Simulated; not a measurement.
# AlSiTeH₃NF: geometry optimisation

The task: find the minimum of AlSiTeH₃NF nearest to the start.

Computed with an electronic-structure code. Level: RKS wB97X-V/def2-SVP.

### 1 The system as given

8 atoms, charge 0, spin multiplicity 1.

Atoms are counted from 1 here; the program's logs count them from 0.

Bond lengths: F1–Si2 1.648 Å, Si2–N3 1.766 Å, Si2–Al4 2.321 Å, Si2–H6 1.506 Å, N3–Al4 1.820 Å, N3–H7 1.027 Å, Al4–Te5 2.549 Å, Te5–H8 1.684 Å. Angles: F1–Si2–N3 115.3°, F1–Si2–Al4 124.0°, F1–Si2–H6 103.3°, N3–Si2–Al4 50.7°, N3–Si2–H6 117.3°, Al4–Si2–H6 132.1°, Si2–N3–Al4 80.6°, Si2–N3–H7 131.2°, Al4–N3–H7 148.1°, Si2–Al4–N3 48.7°, Si2–Al4–Te5 176.4°, N3–Al4–Te5 134.5°, Al4–Te5–H8 88.0°.

Coordinates:

```mol
AlFH3NSiTe
  3D, bonds by distance, orders not assigned

  8  8  0  0  0  0  0  0  0  0999 V2000
   -0.0718    1.6584    2.3390 F   0  0
    0.3463    1.4095    0.7644 Si  0  0
    0.7516   -0.2574    0.3462 N   0  0
   -0.7557   -0.0591   -0.6547 Al  0  0
   -2.1002   -1.5912   -2.1842 Te  0  0
    1.3964    2.4594    0.5147 H   0  0
    1.5223   -0.8633    0.6510 H   0  0
   -0.9967   -2.8135   -1.8322 H   0  0
  1  2  8  0
  2  3  8  0
  2  4  8  0
  2  6  8  0
  3  4  8  0
  3  7  8  0
  4  5  8  0
  5  8  8  0
M  END
```

### 2 Relaxation

The input, input.yaml:

```yaml
crystal:
  periodic: [false, false, false]
  atoms:
    - { symbol: F, position_ang: [-0.071787, 1.65844, 2.338998] }
    - { symbol: Si, position_ang: [0.346292, 1.409547, 0.764433] }
    - { symbol: "N", position_ang: [0.751599, -0.257421, 0.346237] }
    - { symbol: Al, position_ang: [-0.755663, -0.059061, -0.654706] }
    - { symbol: Te, position_ang: [-2.100225, -1.591244, -2.184228] }
    - { symbol: H, position_ang: [1.396366, 2.459368, 0.514724] }
    - { symbol: H, position_ang: [1.522311, -0.863348, 0.650975] }
    - { symbol: H, position_ang: [-0.996692, -2.813482, -1.832233] }
basis:
  gaussian: { orbitals: def2-SVP }
hamiltonian:
  xc: { name: wB97X-V }
output:
  forces: true
relax:
  f_tol: 0.003
  max_steps: 120
```

Run with:

```console
$ dft run input.yaml --threads 1 --pin off --max-ram 2560MiB --backend cpu --events-out ev --progress --plain --runs-dir out
```

Log:

```text
Warning: RAYON_NUM_THREADS=1 ignored (pool sized by the plan → 1); use --threads N
The last accepted step is kept in <dir> (removed where the run ends without a failure and the disk answers)
Engine: dft, aarch64-unknown-linux-gnu
Functional definition: wB97X-V
  parameter omega = 0.3/bohr
  parameter cx = 0.167
  parameter cx1 = 0.603
  parameter cx2 = 1.194
  parameter css0 = 0.556
  parameter css1 = -0.257
  parameter cos0 = 1.219
  parameter cos1 = -1.850
  parameter b = 6.0
  parameter c = 0.01
  exchange = spin_sum(e_x_unif_sr(omega)*poly(b97_u_x, 1 - cx, cx1, cx2)) + cx*exact_x_sr(omega) + exact_x_lr(omega)
  correlation = spin_sum(e_c_pw_same_spin*poly(b97_u_same, css0, css1))
      + integral(e_c_pw_opposite_spin*poly(b97_u_opposite, cos0, cos1)) + vv10(b, c)
1177 factors; integrals over basis functions are off by at most 3.3e-4 eV
358 factors; integrals over basis functions are off by at most 6.7e-7 eV
mean field evaluation 1: about -26007.4686 eV, gradient 5.5e1 eV
mean field evaluation 2: about -26004.8407 eV, gradient 6.6e1 eV
mean field evaluation 4: about -26013.8652 eV, gradient 3.2e0 eV
mean field evaluation 8: about -26013.9022 eV, gradient 1.9e-1 eV
mean field evaluation 16: about -26013.9025 eV, gradient 9.5e-5 eV
mean field -26013.90251386 eV, -955.9932845278 hartree, gradient 1.6e-5 eV, S^2 0.000000; 0 other end points of the search recorded, 0 dependent functions left out
the calculation of the forces begins
reference -26013.90251200 eV, -955.9932844595 hartree; 35, 35 occupied and 70, 70 virtual orbitals, 1177 factors
relax step   1: F+E_penalty+E_count = -26013.90251386 eV  Δ(F+E_penalty+E_count) = +0.000e0 eV  max|allowed force component| = 4.341e-1 eV/Å  Δτ_max = 0.0000 Å  (31 SCF iters, accepted)
these checks for a lower state are left out or cut short: starts, cluster_reference, orbital_swaps, neighbouring_geometries, increment
1177 factors; integrals over basis functions are off by at most 3.2e-4 eV
358 factors; integrals over basis functions are off by at most 6.2e-7 eV
mean field -26013.92263595 eV, -955.9940240010 hartree, gradient 2.1e-5 eV, S^2 0.000000; 0 other end points of the search recorded, 0 dependent functions left out
the calculation of the forces begins
reference -26013.92263410 eV, -955.9940239330 hartree; 35, 35 occupied and 70, 70 virtual orbitals, 1177 factors
relax step   2: F+E_penalty+E_count = -26013.92263595 eV  Δ(F+E_penalty+E_count) = -2.012e-2 eV  max|allowed force component| = 4.106e-1 eV/Å  Δτ_max = 0.0655 Å  (34 SCF iters, accepted)
these checks for a lower state are left out or cut short: starts, cluster_reference, orbital_swaps, neighbouring_geometries, increment
1177 factors; integrals over basis functions are off by at most 3.2e-4 eV
358 factors; integrals over basis functions are off by at most 6.4e-7 eV
mean field evaluation 32: about -26013.9337 eV, gradient 1.9e-5 eV
mean field -26013.93369125 eV, -955.9944302758 hartree, gradient 1.9e-5 eV, S^2 0.000000; 0 other end points of the search recorded, 0 dependent functions left out
the calculation of the forces begins
reference -26013.93368939 eV, -955.9944302076 hartree; 35, 35 occupied and 70, 70 virtual orbitals, 1177 factors
relax step   3: F+E_penalty+E_count = -26013.93369125 eV  Δ(F+E_penalty+E_count) = -1.106e-2 eV  max|allowed force component| = 1.152e-1 eV/Å  Δτ_max = 0.0344 Å  (34 SCF iters, accepted)
these checks for a lower state are left out or cut short: starts, cluster_reference, orbital_swaps, neighbouring_geometries, increment
1177 factors; integrals over basis functions are off by at most 3.1e-4 eV
358 factors; integrals over basis functions are off by at most 6.5e-7 eV
mean field -26013.93213394 eV, -955.9943730458 hartree, gradient 1.8e-5 eV, S^2 0.000000; 0 other end points of the search recorded, 0 dependent functions left out
the calculation of the forces begins
reference -26013.93213208 eV, -955.9943729775 hartree; 35, 35 occupied and 70, 70 virtual orbitals, 1177 factors
relax step   4: F+E_penalty+E_count = -26013.93213394 eV  Δ(F+E_penalty+E_count) = +1.557e-3 eV  max|allowed force component| = 2.522e-1 eV/Å  Δτ_max = 0.0487 Å  (34 SCF iters, rejected (line search))
these checks for a lower state are left out or cut short: starts, cluster_reference, orbital_swaps, neighbouring_geometries, increment
1177 factors; integrals over basis functions are off by at most 3.2e-4 eV
358 factors; integrals over basis functions are off by at most 6.5e-7 eV
mean field -26013.93468267 eV, -955.9944667099 hartree, gradient 1.9e-5 eV, S^2 0.000000; 0 other end points of the search recorded, 0 dependent functions left out
the calculation of the forces begins
reference -26013.93468081 eV, -955.9944666417 hartree; 35, 35 occupied and 70, 70 virtual orbitals, 1177 factors
relax step   5: F+E_penalty+E_count = -26013.93468267 eV  Δ(F+E_penalty+E_count) = -9.914e-4 eV  max|allowed force component| = 1.812e-2 eV/Å  Δτ_max = 0.0241 Å  (35 SCF iters, accepted)
these checks for a lower state are left out or cut short: starts, cluster_reference, orbital_swaps, neighbouring_geometries, increment
1177 factors; integrals over basis functions are off by at most 3.2e-4 eV
358 factors; integrals over basis functions are off by at most 6.5e-7 eV
mean field -26013.93468264 eV, -955.9944667088 hartree, gradient 1.7e-5 eV, S^2 0.000000; 0 other end points of the search recorded, 0 dependent functions left out
the calculation of the forces begins
reference -26013.93468078 eV, -955.9944666405 hartree; 35, 35 occupied and 70, 70 virtual orbitals, 1177 factors
relax step   6: F+E_penalty+E_count = -26013.93468264 eV  Δ(F+E_penalty+E_count) = +3.041e-8 eV  max|allowed force component| = 3.777e-2 eV/Å  Δτ_max = 0.0176 Å  (29 SCF iters, rejected (line search))
these checks for a lower state are left out or cut short: starts, cluster_reference, orbital_swaps, neighbouring_geometries, increment
1177 factors; integrals over basis functions are off by at most 3.2e-4 eV
358 factors; integrals over basis functions are off by at most 6.5e-7 eV
mean field -26013.93479244 eV, -955.9944707438 hartree, gradient 2.7e-5 eV, S^2 0.000000; 0 other end points of the search recorded, 0 dependent functions left out
the calculation of the forces begins
reference -26013.93479058 eV, -955.9944706756 hartree; 35, 35 occupied and 70, 70 virtual orbitals, 1177 factors
relax step   7: F+E_penalty+E_count = -26013.93479244 eV  Δ(F+E_penalty+E_count) = -1.098e-4 eV  max|allowed force component| = 6.489e-3 eV/Å  Δτ_max = 0.0087 Å  (27 SCF iters, accepted)
these checks for a lower state are left out or cut short: starts, cluster_reference, orbital_swaps, neighbouring_geometries, increment
1177 factors; integrals over basis functions are off by at most 3.2e-4 eV
358 factors; integrals over basis functions are off by at most 6.5e-7 eV
mean field evaluation 64: about -26013.9348 eV, gradient 1.2e-5 eV
mean field -26013.93480317 eV, -955.9944711380 hartree, gradient 1.3e-5 eV, S^2 0.000000; 0 other end points of the search recorded, 0 dependent functions left out
the calculation of the forces begins
reference -26013.93480131 eV, -955.9944710697 hartree; 35, 35 occupied and 70, 70 virtual orbitals, 1177 factors
relax step   8: F+E_penalty+E_count = -26013.93480317 eV  Δ(F+E_penalty+E_count) = -1.073e-5 eV  max|allowed force component| = 9.826e-3 eV/Å  Δτ_max = 0.0059 Å  (28 SCF iters, accepted)
these checks for a lower state are left out or cut short: starts, cluster_reference, orbital_swaps, neighbouring_geometries, increment
1177 factors; integrals over basis functions are off by at most 3.2e-4 eV
358 factors; integrals over basis functions are off by at most 6.5e-7 eV
mean field -26013.93479537 eV, -955.9944708515 hartree, gradient 1.2e-5 eV, S^2 0.000000; 0 other end points of the search recorded, 0 dependent functions left out
the calculation of the forces begins
reference -26013.93479351 eV, -955.9944707832 hartree; 35, 35 occupied and 70, 70 virtual orbitals, 1177 factors
relax step   9: F+E_penalty+E_count = -26013.93479537 eV  Δ(F+E_penalty+E_count) = +7.797e-6 eV  max|allowed force component| = 5.374e-3 eV/Å  Δτ_max = 0.0073 Å  (27 SCF iters, rejected (line search))
these checks for a lower state are left out or cut short: starts, cluster_reference, orbital_swaps, neighbouring_geometries, increment
1177 factors; integrals over basis functions are off by at most 3.2e-4 eV
358 factors; integrals over basis functions are off by at most 6.5e-7 eV
mean field -26013.93479044 eV, -955.9944706702 hartree, gradient 1.8e-5 eV, S^2 0.000000; 0 other end points of the search recorded, 0 dependent functions left out
the calculation of the forces begins
reference -26013.93478858 eV, -955.9944706019 hartree; 35, 35 occupied and 70, 70 virtual orbitals, 1177 factors
relax step  10: F+E_penalty+E_count = -26013.93479044 eV  Δ(F+E_penalty+E_count) = +1.273e-5 eV  max|allowed force component| = 1.306e-2 eV/Å  Δτ_max = 0.0037 Å  (27 SCF iters, rejected (line search))
these checks for a lower state are left out or cut short: starts, cluster_reference, orbital_swaps, neighbouring_geometries, increment
1177 factors; integrals over basis functions are off by at most 3.2e-4 eV
358 factors; integrals over basis functions are off by at most 6.5e-7 eV
mean field -26013.93481618 eV, -955.9944716162 hartree, gradient 5.9e-5 eV, S^2 0.000000; 0 other end points of the search recorded, 0 dependent functions left out
the calculation of the forces begins
reference -26013.93481432 eV, -955.9944715479 hartree; 35, 35 occupied and 70, 70 virtual orbitals, 1177 factors
relax step  11: F+E_penalty+E_count = -26013.93481618 eV  Δ(F+E_penalty+E_count) = -1.301e-5 eV  max|allowed force component| = 1.729e-3 eV/Å  Δτ_max = 0.0018 Å  (24 SCF iters, accepted)
1177 factors; integrals over basis functions are off by at most 3.2e-4 eV
358 factors; integrals over basis functions are off by at most 6.5e-7 eV
mean field evaluation 96: about -26013.9348 eV, gradient 1.2e-3 eV
mean field -26013.93481618 eV, -955.9944716162 hartree, gradient 5.9e-5 eV, S^2 0.000000; 1 other end points of the search recorded, 0 dependent functions left out
the calculation of the forces begins
reference -26013.93481432 eV, -955.9944715479 hartree; 35, 35 occupied and 70, 70 virtual orbitals, 1177 factors
Total energy: -26013.93481432 eV, -955.9944715479 hartree
Atom 0 at    -0.082749     1.657888     2.310279 Å, force    -0.000429    -0.000150     0.000183 eV/Å
Atom 1 at     0.339082     1.394100     0.753070 Å, force    -0.000177     0.001370    -0.000056 eV/Å
Atom 2 at     0.768406    -0.259332     0.363988 Å, force    -0.001094    -0.001518    -0.001193 eV/Å
Atom 3 at    -0.722825    -0.087922    -0.627773 Å, force     0.001729     0.000717     0.001502 eV/Å
Atom 4 at    -2.082371    -1.553829    -2.153284 Å, force     0.000165     0.000008     0.000261 eV/Å
Atom 5 at     1.362637     2.444294     0.492845 Å, force    -0.000078    -0.000021    -0.000277 eV/Å
Atom 6 at     1.537977    -0.849146     0.672462 Å, force    -0.000107    -0.000125    -0.000206 eV/Å
Atom 7 at    -1.027956    -2.803255    -1.867387 Å, force    -0.000010    -0.000280    -0.000213 eV/Å
Dipole moment:     0.124352    -0.293092    -0.324854 e Å
```

Run time: 3.7 min. Hardware: 1 thread of Arm Neoverse V2, shared host; peak memory 0.38 GiB.

Relaxation path: (the energy doesn't fall at every step)

| step | energy from step 1 (eV) | largest force component (eV/Å) |
| --- | --- | --- |
| 1 | 0.0000 | 0.4341 |
| 2 | -0.0201 | 0.4106 |
| 3 | -0.0312 | 0.1152 |
| 4 | -0.0296 | 0.2522 |
| 5 | -0.0322 | 0.0181 |
| 6 | -0.0322 | 0.0378 |
| 7 | -0.0323 | 0.0065 |
| 8 | -0.0323 | 0.0098 |
| 9 | -0.0323 | 0.0054 |
| 10 | -0.0323 | 0.0131 |
| 11 | -0.0323 | 0.0017 |

Bond lengths before and after, largest changes first:

| bond | before (Å) | after (Å) | change (Å) |
| --- | --- | --- | --- |
| Al4–Te5 | 2.549 | 2.515 | -0.034 |
| Si2–Al4 | 2.321 | 2.287 | -0.033 |
| Te5–H8 | 1.684 | 1.660 | -0.024 |
| N3–Al4 | 1.820 | 1.799 | -0.021 |
| Si2–H6 | 1.506 | 1.489 | -0.016 |
| Si2–N3 | 1.766 | 1.752 | -0.014 |
| F1–Si2 | 1.648 | 1.635 | -0.013 |
| N3–H7 | 1.027 | 1.017 | -0.009 |

### 3 Outcome

```
             quantity      value
        energy gained  0.0323 eV
root mean square move    0.039 Å
        dipole moment     2.18 D
```

Bond lengths: F1–Si2 1.635 Å, Si2–N3 1.752 Å, Si2–Al4 2.287 Å, Si2–H6 1.489 Å, N3–Al4 1.799 Å, N3–H7 1.017 Å, Al4–Te5 2.515 Å, Te5–H8 1.660 Å. Angles: F1–Si2–N3 115.3°, F1–Si2–Al4 124.0°, F1–Si2–H6 103.3°, N3–Si2–Al4 50.8°, N3–Si2–H6 117.3°, Al4–Si2–H6 132.1°, Si2–N3–Al4 80.2°, Si2–N3–H7 131.7°, Al4–N3–H7 148.1°, Si2–Al4–N3 49.0°, Si2–Al4–Te5 174.2°, N3–Al4–Te5 136.6°, Al4–Te5–H8 89.5°. No frequencies were computed here.
